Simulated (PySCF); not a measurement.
# ZrO2 (SMILES [O]=[Zr]=[O]): B3LYP/def2-TZVP (core potential)

What is the vertical singlet–triplet gap of ZrO2 at B3LYP/def2-TZVP (core potential)? Input form: a Python script.

The calculation is run with PySCF 2.14.0.

1 further run of the same task is left out (set aside as unsound or not needed). Runs told in other sessions of the task aren't counted.

### 1 The structure to begin with

The species is ZrO2 (3 atoms), meant as a singlet with charge 0. As SMILES, `[O]=[Zr]=[O]`. The coordinates come from a PBE0-D4/def2-TZVP relaxation.

Bond lengths: O1–Zr2 1.761 Å, Zr2–O3 1.761 Å. Angles: O1–Zr2–O3 107.9°.

### 2 The energy at B3LYP/def2-TZVP (core potential)

input.xyz reads:

```xyz
3

O      0.654500     1.252500     0.388400
Zr     0.348500    -0.481700     0.351800
O     -1.003000    -0.770800    -0.740100
```

job.py reads:

```python
# [O]=[Zr]=[O]
from pyscf import gto, dft

mol = gto.M(
    atom='input.xyz',
    basis='def2-tzvp',
    verbose=3,
    spin=0,
    ecp={'Zr': 'def2-svp'},
    max_memory=1860,
)

mf = dft.RKS(mol, xc='b3lyp')
mf.grids.level = 5
mf.conv_tol = 1e-10
mf.kernel()
if not mf.converged:
    mf = mf.newton().run(mf.mo_coeff, mf.mo_occ)

e_final = mf.e_tot
print('E = %.10f Eh' % e_final)
```

Run with:

```bash
$ OMP_NUM_THREADS=1 python job.py
```

Log:

```text
converged SCF energy = -197.628230275051
E = -197.6282302751 Eh
```

It took 11 s on 1 thread of Arm Neoverse V2, shared host; peak memory 0.5 GiB.

### 3 The triplet

input.py reads:

```python
from pyscf import gto, dft

system = gto.M(
    atom=[
    ('O', (0.654500, 1.252500, 0.388400)),
    ('Zr', (0.348500, -0.481700, 0.351800)),
    ('O', (-1.003000, -0.770800, -0.740100)),
],
    verbose=4,
    max_memory=1860,
    spin=2,
    ecp={'Zr': 'def2-svp'},
    basis='def2-tzvp',
)

ks = dft.UKS(system)
ks.xc = 'b3lyp'
ks.grids.level = 5
ks.conv_tol = 1e-10
ks.kernel()
if not ks.converged:
    ks = ks.newton().run(ks.mo_coeff, ks.mo_occ)

energy = ks.e_tot
print('E = %.10f Eh' % energy)
```

Run with:

```bash
$ OMP_NUM_THREADS=1 python input.py
```

Log:

```text
PySCF version 2.14.0

[INPUT] num. atoms = 3
[INPUT] num. electrons = 28
[INPUT] charge = 0
[INPUT] spin (= nelec alpha-beta = 2S) = 2
[INPUT] symmetry False subgroup None
[INPUT] Mole.unit = angstrom
[INPUT] Symbol           X                Y                Z      unit          X                Y                Z       unit  Magmom
[INPUT]  1 O      0.654500000000   1.252500000000   0.388400000000 AA    1.236825748528   2.366881971018   0.733969626781 Bohr   0.0
[INPUT]  2 Zr     0.348500000000  -0.481700000000   0.351800000000 AA    0.658569554411  -0.910281074203   0.664805650622 Bohr   0.0
[INPUT]  3 O     -1.003000000000  -0.770800000000  -0.740100000000 AA   -1.895395302939  -1.456600896815  -1.398586304791 Bohr   0.0

nuclear repulsion = 69.5728277346519
number of shells = 36
number of NR pGTOs = 152
number of NR cGTOs = 102
basis = def2-tzvp
ecp = {'Zr': 'def2-svp'}

[... 34 lines left out ...]
[... the frontier-level lines of each cycle are left out ...]
[... 9 lines left out ...]
[... 5 lines left out ...]
[... 5 lines left out ...]
[... 5 lines left out ...]
[... 5 lines left out ...]
[... 5 lines left out ...]
[... 5 lines left out ...]

cycle= 9 E= -197.555298722621  delta_E= -2.54e-05  |g|= 0.000508  |ddm|= 0.015


cycle= 10 E= -197.555299237567  delta_E= -5.15e-07  |g|= 0.000181  |ddm|= 0.00218


cycle= 11 E= -197.555299295146  delta_E= -5.76e-08  |g|= 5.03e-05  |ddm|= 0.001


cycle= 12 E= -197.55529929747  delta_E= -2.32e-09  |g|= 7.74e-06  |ddm|= 0.000117


cycle= 13 E= -197.555299297563  delta_E= -9.33e-11  |g|= 4.62e-06  |ddm|= 1.86e-05


Extra cycle  E= -197.555299297561  delta_E= 2.44e-12  |g|= 8.45e-06  |ddm|= 8.01e-06
converged SCF energy = -197.555299297561  <S^2> = 2.0225123  2S+1 = 3.0149709
E = -197.5552992976 Eh
```

It took 22 s on 1 thread of Arm Neoverse V2, shared host; peak memory 0.51 GiB.

### 4 Summary of results

Level: B3LYP/def2-TZVP (core potential).

```
                                        quantity          value
                           singlet: total energy  -197.62823 Eh
                          singlet: dipole moment         7.83 D
                            singlet: HOMO energy       -6.55 eV
                            singlet: LUMO energy       -3.29 eV
                          singlet: HOMO–LUMO gap        3.27 eV
                           triplet: total energy  -197.55530 Eh
                          triplet: dipole moment         3.55 D
     triplet: HOMO energy (highest over α and β)       -5.00 eV
                                   triplet: ⟨S²⟩          2.023
vertical energy of the triplet above the singlet       1.985 eV
```

At this shape the triplet lies 1.98 eV (46 kcal/mol) above the singlet. Mulliken charges (triplet) run from -0.46 on O1 to +0.93 on Zr2; they depend strongly on the basis.
